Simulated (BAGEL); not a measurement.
# GeSiH4O2 (SMILES [OH][Ge][O][SiH3]): a chain of runs

We compute the energy (HF/cc-pVDZ), then a single-point energy (NEVPT2(2,2)/cc-pVDZ) of GeSiH4O2. 

Program for the calculation: BAGEL 1.2.2.

1 further run of the same task is left out (set aside as unsound or not needed).

### 1 The molecule

GeSiH4O2: 8 atoms, total charge 0, spin state singlet. As SMILES, `[OH][Ge][O][SiH3]`. The O1–Ge2 distance was set to 4.081 Å, away from the relaxed value. At this shape a bond of the SMILES string is far longer than usual.

Bond lengths: Ge2–O3 1.800 Å, O3–Si4 1.640 Å, O1–H5 0.964 Å, Si4–H6 1.486 Å, Si4–H7 1.490 Å, Si4–H8 1.486 Å. Angles: Ge2–O3–Si4 137.6°, O3–Si4–H6 109.6°, O3–Si4–H7 110.8°, O3–Si4–H8 109.6°, H6–Si4–H7 108.8°, H6–Si4–H8 109.2°, H7–Si4–H8 108.8°.

### 2 The energy at HF/cc-pVDZ (density fitting with svp-jkfit) (run 1)

Contents of input.json:

```json
{ "bagel" : [

{
  "title" : "molecule",
  "basis" : "cc-pvdz.json",
  "df_basis" : "svp-jkfit",
  "angstrom" : false,
  "geometry" : [
    { "atom" : "O", "xyz" : [  2.13946477,  8.67164516,  2.07809780 ] },
    { "atom" : "Ge", "xyz" : [  3.06872625,  1.70566680, -1.09868677 ] },
    { "atom" : "O", "xyz" : [  0.15930391,  0.37832317,  0.05858151 ] },
    { "atom" : "Si", "xyz" : [ -1.35134315, -2.32266238, -0.10695850 ] },
    { "atom" : "H", "xyz" : [  0.58440914,  8.80770544,  3.01748066 ] },
    { "atom" : "H", "xyz" : [ -3.86637965, -1.92374119, -1.28973808 ] },
    { "atom" : "H", "xyz" : [  0.09184069, -4.18517645, -1.64916399 ] },
    { "atom" : "H", "xyz" : [ -1.70226529, -3.36522428,  2.47610814 ] }
  ]
},
{ "title" : "hf" },
{ "title" : "print", "file" : "orbitals.molden", "orbitals" : true }

]}
```

The basis set cc-pVDZ is read from a file made from the Basis Set Exchange's data (not shown).

Command:

```console
$ BAGEL_NUM_THREADS=1 BAGEL input.json > input.out
```

Log:

```text
* using 1 threads per process

  ===============================================================
  ===============================================================

  *** Geometry ***

  { "atom" : "O", "xyz" : [      2.139465,      8.671645,      2.078098 ] },
  { "atom" : "Ge", "xyz" : [      3.068726,      1.705667,     -1.098687 ] },
  { "atom" : "O", "xyz" : [      0.159304,      0.378323,      0.058582 ] },
  { "atom" : "Si", "xyz" : [     -1.351343,     -2.322662,     -0.106958 ] },
  { "atom" : "H", "xyz" : [      0.584409,      8.807705,      3.017481 ] },
  { "atom" : "H", "xyz" : [     -3.866380,     -1.923741,     -1.289738 ] },
  { "atom" : "H", "xyz" : [      0.091841,     -4.185176,     -1.649164 ] },
  { "atom" : "H", "xyz" : [     -1.702265,     -3.365224,      2.476108 ] },

  Number of auxiliary basis functions:      620

  Since a DF basis is specified, we compute 2- and 3-index integrals:
    o Being stored without compression. Storage requirement is 0.043 GB

  Number of basis functions:       93
  Number of electrons      :       66

    * METHOD: MOLECULE                             0.46

  *** RHF ***

  === Nuclear Repulsion ===
   281.2176365434

      * DIIS with orbital gradients will be used.

  === RHF iteration (cc-pvdz.json) ===
      0      -2515.64631147          0.02013614           0.19
      1      -2511.69529818          0.04032245           0.19
      2      -2515.96684167          0.01242742           0.19
      3      -2516.07968453          0.00680638           0.19
      4      -2516.12223057          0.00377109           0.19
      5      -2516.14253438          0.00192542           0.19
      6      -2516.15419883          0.00076049           0.19
      7      -2516.15742993          0.00072844           0.19
      8      -2516.15798113          0.00033456           0.19
      9      -2516.15828526          0.00011801           0.19
     10      -2516.15830317          0.00003607           0.19
     11      -2516.15830647          0.00001380           0.19
     12      -2516.15830721          0.00000449           0.19
     13      -2516.15830725          0.00000153           0.19
     14      -2516.15830726          0.00000078           0.19
     15      -2516.15830726          0.00000033           0.19
     16      -2516.15830726          0.00000010           0.19
     17      -2516.15830726          0.00000006           0.19
     18      -2516.15830726          0.00000003           0.19
     19      -2516.15830726          0.00000002           0.19
     20      -2516.15830726          0.00000000           0.21
    * SCF iteration converged.

    * Permanent dipole moment:
           (   -0.179227,     4.014564,     1.627632) a.u.

    * METHOD: HF                                   4.33

    * METHOD: PRINT                                0.02

  ===============================================================
```

Run time: 5.1 s. Hardware: 1 thread of Arm Neoverse V1, shared host; peak memory 0.18 GiB.

### 3 A single-point energy at NEVPT2(2,2)/cc-pVDZ (density fitting with svp-jkfit) (run 2)

Contents of calc.json:

```json
{ "bagel": [

{
  "title": "molecule",
  "basis": "cc-pvdz.json",
  "df_basis": "svp-jkfit",
  "angstrom": false,
  "geometry": [
    { "atom": "O", "xyz": [     2.13946477,     8.67164516,     2.07809780 ] },
    { "atom": "Ge", "xyz": [     3.06872625,     1.70566680,    -1.09868677 ] },
    { "atom": "O", "xyz": [     0.15930391,     0.37832317,     0.05858151 ] },
    { "atom": "Si", "xyz": [    -1.35134315,    -2.32266238,    -0.10695850 ] },
    { "atom": "H", "xyz": [     0.58440914,     8.80770544,     3.01748066 ] },
    { "atom": "H", "xyz": [    -3.86637965,    -1.92374119,    -1.28973808 ] },
    { "atom": "H", "xyz": [     0.09184069,    -4.18517645,    -1.64916399 ] },
    { "atom": "H", "xyz": [    -1.70226529,    -3.36522428,     2.47610814 ] }
  ]
},

{
  "title": "hf"
},

{
  "title": "nevpt2",
  "nstate": 1,
  "nact": 2,
  "nclosed": 32,
  "nspin": 0,
  "active": [33, 34],
  "maxiter": 200,
  "natocc": true,
  "ncore": 16
},

{
  "title": "print",
  "file": "orbitals.molden",
  "orbitals": true
}

]}
```

The basis set cc-pVDZ is read from a file made from the Basis Set Exchange's data (not shown).

Command:

```console
$ BAGEL_NUM_THREADS=1 BAGEL calc.json > calc.out
```

Log:

```text
* using 1 threads per process

  ===============================================================
  ===============================================================

  *** Geometry ***

  { "atom" : "O", "xyz" : [      2.139465,      8.671645,      2.078098 ] },
  { "atom" : "Ge", "xyz" : [      3.068726,      1.705667,     -1.098687 ] },
  { "atom" : "O", "xyz" : [      0.159304,      0.378323,      0.058582 ] },
  { "atom" : "Si", "xyz" : [     -1.351343,     -2.322662,     -0.106958 ] },
  { "atom" : "H", "xyz" : [      0.584409,      8.807705,      3.017481 ] },
  { "atom" : "H", "xyz" : [     -3.866380,     -1.923741,     -1.289738 ] },
  { "atom" : "H", "xyz" : [      0.091841,     -4.185176,     -1.649164 ] },
  { "atom" : "H", "xyz" : [     -1.702265,     -3.365224,      2.476108 ] },

  Number of auxiliary basis functions:      620

  Since a DF basis is specified, we compute 2- and 3-index integrals:
    o Being stored without compression. Storage requirement is 0.043 GB

  Number of basis functions:       93
  Number of electrons      :       66

    * METHOD: MOLECULE                             0.50

  *** RHF ***

  === Nuclear Repulsion ===
   281.2176365434

      * DIIS with orbital gradients will be used.

  === RHF iteration (cc-pvdz.json) ===
      0      -2515.64631147          0.02013614           0.27
      1      -2511.69529818          0.04032245           0.22
      2      -2515.96684167          0.01242742           0.20
      3      -2516.07968453          0.00680638           0.20
      4      -2516.12223057          0.00377109           0.19
      5      -2516.14253438          0.00192542           0.19
      6      -2516.15419883          0.00076049           0.19
      7      -2516.15742993          0.00072844           0.19
      8      -2516.15798113          0.00033456           0.19
      9      -2516.15828526          0.00011801           0.19
     10      -2516.15830317          0.00003607           0.19
     11      -2516.15830647          0.00001380           0.19
     12      -2516.15830721          0.00000449           0.19
     13      -2516.15830725          0.00000153           0.19
     14      -2516.15830726          0.00000078           0.19
     15      -2516.15830726          0.00000033           0.19
     16      -2516.15830726          0.00000010           0.19
     17      -2516.15830726          0.00000006           0.19
     18      -2516.15830726          0.00000003           0.19
     19      -2516.15830726          0.00000002           0.19
     20      -2516.15830726          0.00000000           0.19
    * SCF iteration converged.

    * Permanent dipole moment:
           (   -0.179227,     4.014564,     1.627632) a.u.

    * METHOD: HF                                   4.47

    * freezing 16 orbitals
  ---------------------------
      CASSCF calculation
  ---------------------------

    ==== Active orbitals : =====
         Orbital 33
         Orbital 34
    ============================

    * nstate   :      1
    * nclosed  :     32
    * nact     :      2
    * nvirt    :     59
  === CASSCF iteration (cc-pvdz.json) ===

    * Using the second-order algorithm

      0  0     -2516.24894188     1.58e-02      0.05

      1  0     -2516.29271944     9.46e-04      1.05

      2  0     -2516.29307723     1.66e-04      1.28

      3  0     -2516.29308951     3.96e-05      1.57

      4  0     -2516.29309020     9.38e-06      1.60

      5  0     -2516.29309024     2.22e-06      1.59

      6  0     -2516.29309024     5.25e-07      1.55

      7  0     -2516.29309024     1.24e-07      0.97

      8  0     -2516.29309024     2.93e-08      1.20

      9  0     -2516.29309024     6.93e-09      0.78

    * Second-order optimization converged. *

     guess   0:   closed 1.                   open ..

  === FCI iteration ===

      0  0     -2516.10766313     1.17e-01      0.00
      1  0     -2516.27286628     3.97e-02      0.00
      2  0 *   -2516.29309024     2.58e-16      0.00

     * ci vector, state   0, <S^2> = 0.0000
       2.     0.7595180865
       .2    -0.6504861845

  === DF-NEVPT2 calculation ===

    * 3-index integral transformation done
    * assembly done

      NEVPT2 correlation energy:   -0.5183831239      0.26

          (+0)     -0.4352759677
          (+0)'    -0.0151529770
          (+1)     -0.0161478680
          (+1)'    -0.0000000000
          (+2)     -0.0000613190
          (-1)     -0.0516712247
          (-1)'     0.0000000000
          (-2)     -0.0000737674

      NEVPT2 total energy:       -2516.8114733669

    * METHOD: NEVPT2                              12.61

    * METHOD: PRINT                                0.02

  ===============================================================
```

It took 18 s on 1 thread of Arm Neoverse V1, shared host; peak memory 0.18 GiB.

### 4 Summary of results

| quantity | value |
| --- | --- |
| run 1, HF/cc-pVDZ: total energy | -2516.15831 Eh |
| run 1, HF/cc-pVDZ: dipole moment | 11.02 D |
| run 1, HF/cc-pVDZ: HOMO energy | -6.19 eV |
| run 1, HF/cc-pVDZ: LUMO energy | -1.41 eV |
| run 1, HF/cc-pVDZ: HOMO–LUMO gap | 4.78 eV |
| run 2, NEVPT2(2,2)/cc-pVDZ: total energy | -2516.81147 Eh |

**Reading.** One bond (run 1, HF/cc-pVDZ) is far stretched, which a spin-restricted single reference describes badly; a broken-symmetry solution may lie lower.
